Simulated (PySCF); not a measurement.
# C₇H₇Br₂F: magnetic properties

What do calculations give for the magnetic properties of C₇H₇Br₂F (`C=C[C@@H]1[C@@]2(C[C@H]2Br)[C@]1(F)Br`)?

Programs: PySCF 2.14.0, with routines of our own; each step states its level. All values are computed. Atoms count from 0.

## (1) The system as given

17 atoms, charge 0, multiplicity 1; geometry from: GFN2-xTB.

## (2) Magnetic properties: GIAO wB97X-D/pcSseg-1

The job: settings as JSON, then the geometry in Å.

```
{"job": {"kind": "mag", "xc": "wB97X-D", "basis": "pcSseg-1", "isotopologues": 0}, "charge": 0, "multiplicity": 1}
C      2.397875    -0.560880    -1.547030
C      1.151032    -0.231408    -1.257289
C      0.758880     0.424514     0.002331
C     -0.583542     0.146309     0.616157
C     -1.136825    -0.413594     1.874738
C     -1.602091    -0.917965     0.533548
Br    -3.387127    -0.486888    -0.062672
C     -0.342592     1.470162     0.031714
F     -0.179741     2.525261     0.864624
Br    -1.233306     2.037169    -1.583667
H      2.652590    -1.036097    -2.477221
H      3.210583    -0.365096    -0.867242
H      0.347393    -0.434811    -1.951654
H      1.576026     0.613098     0.692443
H     -1.811894     0.204895     2.450002
H     -0.510814    -1.058799     2.475089
H     -1.313445    -1.903839     0.196218
```

Level: GIAO wB97X-D/pcSseg-1 magnetisability, rotational g tensor and spin-rotation constants, non-relativistic, gas phase.

Command:

```
$ OMP_NUM_THREADS=1 python excited_run.py task.json out
```

The driver reads the jobs from task.json and runs them one after another.

Output:

```text
coarse grid: 73528 points
cycle   1  E = -5518.2978929475  dE = -2.975e-01  |g| = 1.147e+00  |ddm| = 4.077e+00
cycle   2  E = -5518.2872994169  dE =  1.059e-02  |g| = 9.219e-01  |ddm| = 1.251e+00
cycle   3  E = -5518.4136232389  dE = -1.263e-01  |g| = 2.508e-01  |ddm| = 8.236e-01
cycle   4  E = -5518.4245418247  dE = -1.092e-02  |g| = 5.205e-02  |ddm| = 2.178e-01
cycle   5  E = -5518.4249132629  dE = -3.714e-04  |g| = 1.131e-02  |ddm| = 5.187e-02
cycle   6  E = -5518.4249491341  dE = -3.587e-05  |g| = 4.838e-03  |ddm| = 2.003e-02
cycle   7  E = -5518.4249560580  dE = -6.924e-06  |g| = 1.048e-03  |ddm| = 8.423e-03
final grid: 153816 points
cycle   8  E = -5518.4242582645  dE = -4.071e-06  |g| = 1.610e-03  |ddm| = 5.886e-03
cycle   9  E = -5518.4242583502  dE = -8.575e-08  |g| = 1.472e-03  |ddm| = 2.518e-03
cycle  10  E = -5518.4242586790  dE = -3.287e-07  |g| = 2.361e-04  |ddm| = 1.212e-03
cycle  11  E = -5518.4242586909  dE = -1.194e-08  |g| = 9.272e-05  |ddm| = 2.846e-04
cycle  12  E = -5518.4242586932  dE = -2.328e-09  |g| = 1.988e-05  |ddm| = 1.582e-04
cycle  13  E = -5518.4242586934  dE = -1.655e-10  |g| = 8.712e-06  |ddm| = 4.451e-05
converged SCF energy = -5518.4242586934

Magnetisability tensor (1e-30 J/T^2)
    -2143.10       82.24      -78.79
       82.24    -2198.48       -4.75
      -78.79       -4.75    -2131.39
isotropic -2157.66   principal values   -2272.64  -2166.20  -2034.12
isotropic susceptibility -129.937 1e-6 cm^3/mol

Inertial axes            a          b          c
rot. const./GHz      0.8286     0.4977     0.4112
chi total          -123.774   -136.236   -129.802
chi diamagnetic   -1486.615  -2280.436  -2722.172
chi paramagnetic   1362.841   2144.200   2592.370
quadrupole/D A       -4.873      6.263     -1.391
g nuclear            0.5237     0.4987     0.4981
g electronic        -0.5305    -0.5014    -0.5008
g total             -0.0069    -0.0027    -0.0026

Spin-rotation constants (kHz, H = +C I.J)
atom  isotope        aa         bb         cc
  6   79Br        1.188      0.513      0.687
  8    19F        1.121      0.265      0.288
  9   79Br        2.306      0.439      0.482
 10     1H       -0.080     -0.056      0.034
 11     1H       -0.038     -0.030     -0.008
 12     1H       -0.043     -0.030     -0.004
 13     1H       -0.056     -0.033     -0.024
 14     1H       -0.070     -0.047     -0.010
 15     1H       -0.092      0.005     -0.043
 16     1H       -0.084     -0.029     -0.007
  0    13C*       0.207      0.103      0.188
  1    13C*       0.229      0.115      0.203
  2    13C*       0.184      0.092      0.049
  3    13C*       0.216      0.063      0.042
  4    13C*       0.117      0.062      0.069
  5    13C*       0.139      0.058      0.095
  7    13C*       0.251      0.165      0.087
* in the singly substituted isotopologue
```

Run time: 4.3 min. Hardware: 1 thread of AMD EPYC, shared host; peak memory 1.5 GiB.

From this job:

```csv
quantity,value
magnetisability,-2158·10⁻³⁰ J/T²
molar susceptibility,-129.9·10⁻⁶ cm³/mol
"rotational g (a, b, c)","-0.0069, -0.0027, -0.0026"
```

## (3) Magnetic properties: common gauge origin revPBE/6-31G*

The job, as its differences from that of step 2:

```diff
@@ -1,2 +1,2 @@
-{"job": {"kind": "mag", "xc": "wB97X-D", "basis": "pcSseg-1", "isotopologues": 0}, "charge": 0, "multiplicity": 1}
+{"job": {"kind": "mag", "xc": "revPBE", "basis": "6-31G*", "gauge": [0, 0, 0]}, "charge": 0, "multiplicity": 1}
 C      2.397875    -0.560880    -1.547030
```

Level: common gauge origin revPBE/6-31G* magnetisability, rotational g tensor and spin-rotation constants, non-relativistic, gas phase.

Output:

```text
coarse grid: 73528 points
cycle   1  E = -5517.7327222913  dE = -6.847e-01  |g| = 6.860e-01  |ddm| = 4.346e+00
cycle   2  E = -5517.5498385098  dE =  1.829e-01  |g| = 1.182e+00  |ddm| = 1.651e+00
cycle   3  E = -5517.8231336927  dE = -2.733e-01  |g| = 2.043e-01  |ddm| = 1.172e+00
cycle   4  E = -5517.8317761746  dE = -8.642e-03  |g| = 7.905e-02  |ddm| = 3.133e-01
cycle   5  E = -5517.8332471998  dE = -1.471e-03  |g| = 3.266e-02  |ddm| = 1.262e-01
cycle   6  E = -5517.8335175954  dE = -2.704e-04  |g| = 8.295e-03  |ddm| = 3.746e-02
cycle   7  E = -5517.8335338425  dE = -1.625e-05  |g| = 3.709e-03  |ddm| = 1.411e-02
cycle   8  E = -5517.8335372183  dE = -3.376e-06  |g| = 6.023e-04  |ddm| = 4.899e-03
final grid: 153816 points
cycle   9  E = -5517.8335552951  dE = -4.712e-08  |g| = 1.032e-03  |ddm| = 4.963e-03
cycle  10  E = -5517.8335546149  dE =  6.802e-07  |g| = 1.966e-03  |ddm| = 3.191e-03
cycle  11  E = -5517.8335555348  dE = -9.199e-07  |g| = 2.194e-04  |ddm| = 2.180e-03
cycle  12  E = -5517.8335555478  dE = -1.301e-08  |g| = 4.913e-05  |ddm| = 2.606e-04
cycle  13  E = -5517.8335555484  dE = -6.285e-10  |g| = 1.582e-05  |ddm| = 7.505e-05
converged SCF energy = -5517.8335555484

Magnetisability tensor (1e-30 J/T^2)
   -15475.86     3849.55    -2928.76
     3849.55   -19794.63    -4476.54
    -2928.76    -4476.54   -24696.76
isotropic -19989.08   principal values  -27381.51 -21164.70 -11421.04
isotropic susceptibility -1203.771 1e-6 cm^3/mol

Inertial axes            a          b          c
rot. const./GHz      0.8286     0.4977     0.4112
chi total          -709.185  -1255.536  -1646.592
chi diamagnetic   -1483.916  -2277.738  -2720.870
chi paramagnetic    774.732   1022.202   1074.279
quadrupole/D A       -5.663      5.472      0.191
g nuclear            0.5237     0.4987     0.4981
g electronic        -0.3016    -0.2390    -0.2075
g total              0.2221     0.2596     0.2906

Spin-rotation constants (kHz, H = +C I.J)
atom  isotope        aa         bb         cc
  6   79Br        1.124      0.385      0.579
  8    19F        1.040      0.365      0.171
  9   79Br        2.082      0.359      0.350
 10     1H        0.191      0.209      0.106
 11     1H       -0.092      0.041      0.303
 12     1H       -0.364     -0.244     -0.518
 13     1H       -0.200     -0.090     -0.034
 14     1H       -0.192     -0.081     -0.247
 15     1H        0.188     -0.132     -0.007
 16     1H       -0.070     -0.314     -0.223
  0    13C*       0.156      0.085      0.156
  1    13C*       0.097      0.040      0.079
  2    13C*       0.016      0.002     -0.035
  3    13C*       0.046     -0.091     -0.116
  4    13C*       0.048     -0.015     -0.004
  5    13C*       0.023     -0.113     -0.061
  7    13C*      -0.055      0.037     -0.075
* in the singly substituted isotopologue
```

Wall time 89 s (1 thread of AMD EPYC, shared host); peak memory 0.83 GiB.

The run ended normally, but its values are not to be used for the molecule: a common gauge origin replaces GIAOs, so the magnetic properties depend on where the origin lies.

## (4) Magnetic properties: GIAO revPBE/6-31G*

The job, as its differences from that of step 3:

```diff
@@ -1,2 +1,2 @@
-{"job": {"kind": "mag", "xc": "revPBE", "basis": "6-31G*", "gauge": [0, 0, 0]}, "charge": 0, "multiplicity": 1}
+{"job": {"kind": "mag", "xc": "revPBE", "basis": "6-31G*", "scf": {"diis": false, "max_cycle": 90}}, "charge": 0, "multiplicity": 1}
 C      2.397875    -0.560880    -1.547030
```

Level: GIAO revPBE/6-31G* magnetisability, rotational g tensor and spin-rotation constants, non-relativistic, gas phase.

Output:

```text
final grid: 153816 points
cycle   1  E = -5517.7327594260  dE = -6.847e-01  |g| = 6.860e-01  |ddm| = 4.346e+00
cycle   2  E = -5517.5498362923  dE =  1.829e-01  |g| = 1.182e+00  |ddm| = 1.651e+00
cycle   3  E = -5516.8827778564  dE =  6.671e-01  |g| = 2.045e+00  |ddm| = 2.756e+00
cycle   4  E = -5511.2537395447  dE =  5.629e+00  |g| = 5.270e+00  |ddm| = 7.706e+00
cycle   5  E = -5475.8631445496  dE =  3.539e+01  |g| = 9.444e+00  |ddm| = 2.999e+01
cycle   6  E = -5369.5442638112  dE =  1.063e+02  |g| = 1.920e+01  |ddm| = 4.556e+01
cycle   7  E = -4855.1514166141  dE =  5.144e+02  |g| = 2.038e+01  |ddm| = 1.045e+02
cycle   8  E = -4868.6647635114  dE = -1.351e+01  |g| = 1.860e+01  |ddm| = 1.204e+02
cycle   9  E = -4725.4812137869  dE =  1.432e+02  |g| = 1.968e+01  |ddm| = 8.339e+01
cycle  10  E = -4464.0123028620  dE =  2.615e+02  |g| = 1.839e+01  |ddm| = 1.024e+02
[... 70 cycles left out ...]
cycle  81  E = -4478.1851395066  dE =  1.749e+02  |g| = 1.771e+01  |ddm| = 1.328e+02
cycle  82  E = -4653.1051903019  dE = -1.749e+02  |g| = 1.812e+01  |ddm| = 1.328e+02
cycle  83  E = -4478.1851395066  dE =  1.749e+02  |g| = 1.771e+01  |ddm| = 1.328e+02
cycle  84  E = -4653.1051903019  dE = -1.749e+02  |g| = 1.812e+01  |ddm| = 1.328e+02
cycle  85  E = -4478.1851395066  dE =  1.749e+02  |g| = 1.771e+01  |ddm| = 1.328e+02
cycle  86  E = -4653.1051903019  dE = -1.749e+02  |g| = 1.812e+01  |ddm| = 1.328e+02
cycle  87  E = -4478.1851395066  dE =  1.749e+02  |g| = 1.771e+01  |ddm| = 1.328e+02
cycle  88  E = -4653.1051903019  dE = -1.749e+02  |g| = 1.812e+01  |ddm| = 1.328e+02
cycle  89  E = -4478.1851395066  dE =  1.749e+02  |g| = 1.771e+01  |ddm| = 1.328e+02
cycle  90  E = -4653.1051903019  dE = -1.749e+02  |g| = 1.812e+01  |ddm| = 1.328e+02
SCF not converged, last energy = -4653.1051903019
```

It took 9.2 min on 1 thread of AMD EPYC, shared host; peak memory 0.67 GiB.

Why it failed: The SCF swings between two densities 174.92 Eh apart: plain iteration without DIIS overshoots. The remedy is to turn DIIS on. Numbers printed on the way are no properties of the molecule.

## (5) Outcome

| quantity | value |
| --- | --- |
| magnetisability (step 2, GIAO wB97X-D/pcSseg-1) | -2158·10⁻³⁰ J/T² |
| molar susceptibility (step 2, GIAO wB97X-D/pcSseg-1) | -129.9·10⁻⁶ cm³/mol |
| rotational g (a, b, c) (step 2, GIAO wB97X-D/pcSseg-1) | -0.0069, -0.0027, -0.0026 |
| runs | 1 failed, 1 ended on unsound input |

**Reading.** Steps that list no spin-orbit terms leave them out, which matters at and beside the heavy atoms. Vibrational averaging and real surroundings are missing from these values.
